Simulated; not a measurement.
# Nd3Si: the cost of one run

Program: an electronic-structure code. Level of theory: DFT PBE, scalar-relativistic, plane waves, PAW; 4f electrons in the core of a trivalent norm-conserving potential. These are calculated values, not measurements.

## Step 1: The structure to begin with

The structure is cubic, space group Pm-3m (No. 221). Conventional cell: a = 4.586 Å, b = 4.586 Å, c = 4.586 Å, α = 90.00°, β = 90.00°, γ = 90.00°. Nd (site symmetry 4/mmm) has 8 Nd at 3.24 Å and 4 Si at 3.24 Å in its first shell of neighbours. Around Si (site symmetry m-3m) lie 12 Nd at 3.24 Å.

Structure file:

```xyz
4
Lattice="4.5856 0.0000 0.0000 0.0000 4.5856 0.0000 0.0000 0.0000 4.5856" Properties=species:S:1:pos:R:3 pbc="T T T"
Nd    0.0000    2.2928    2.2928
Nd    2.2928    0.0000    2.2928
Nd    2.2928    2.2928    0.0000
Si    0.0000    0.0000    0.0000
```

The cell is invented: species swapped into a database cell of TbPd3 (Pm-3m, No. 221), with Si on the Tb sites and Nd on the Pd sites. The dimensions are guesses.

## Step 2: Probe: one point on a coarse mesh

input.yaml reads:

```yaml
crystal:
  lattice:
    - [4.58560584, 0.0, 0.0]
    - [0.0, 4.58560584, 0.0]
    - [0.0, 0.0, 4.58560584]
  atoms:
    - { symbol: Nd, position: [0.0, 0.5, 0.5] }
    - { symbol: Nd, position: [0.5, 0.0, 0.5] }
    - { symbol: Nd, position: [0.5, 0.5, 0.0] }
    - { symbol: Si, position: [0.0, 0.0, 0.0] }
basis:
  ecutwfc: 660
kpoints:
  mp_grid: { grid: [4, 4, 4] }
hamiltonian:
  xc: pbe
  pseudopotentials:
    kind: paw
    paw: { Nd: "pseudopotentials/pbe/nc/lanthanide_3plus/Nd.nc.paw" }
scf:
  occupations: { method: gaussian, width: 0.1 }
  lower_state_search: "off"
output:
  forces: true
  stress: true
  eigenvalues: true
```

The run is started by

```bash
$ dft run input.yaml --threads 1 --pin off --max-ram 2560MiB --backend cpu --events-out ev --progress --plain --runs-dir out
```

Q: Estimate wall time and peak memory on 1 thread of Intel Xeon at 2.70GHz, shared host.

About 4.4 s, with a peak of 0.37 GiB.
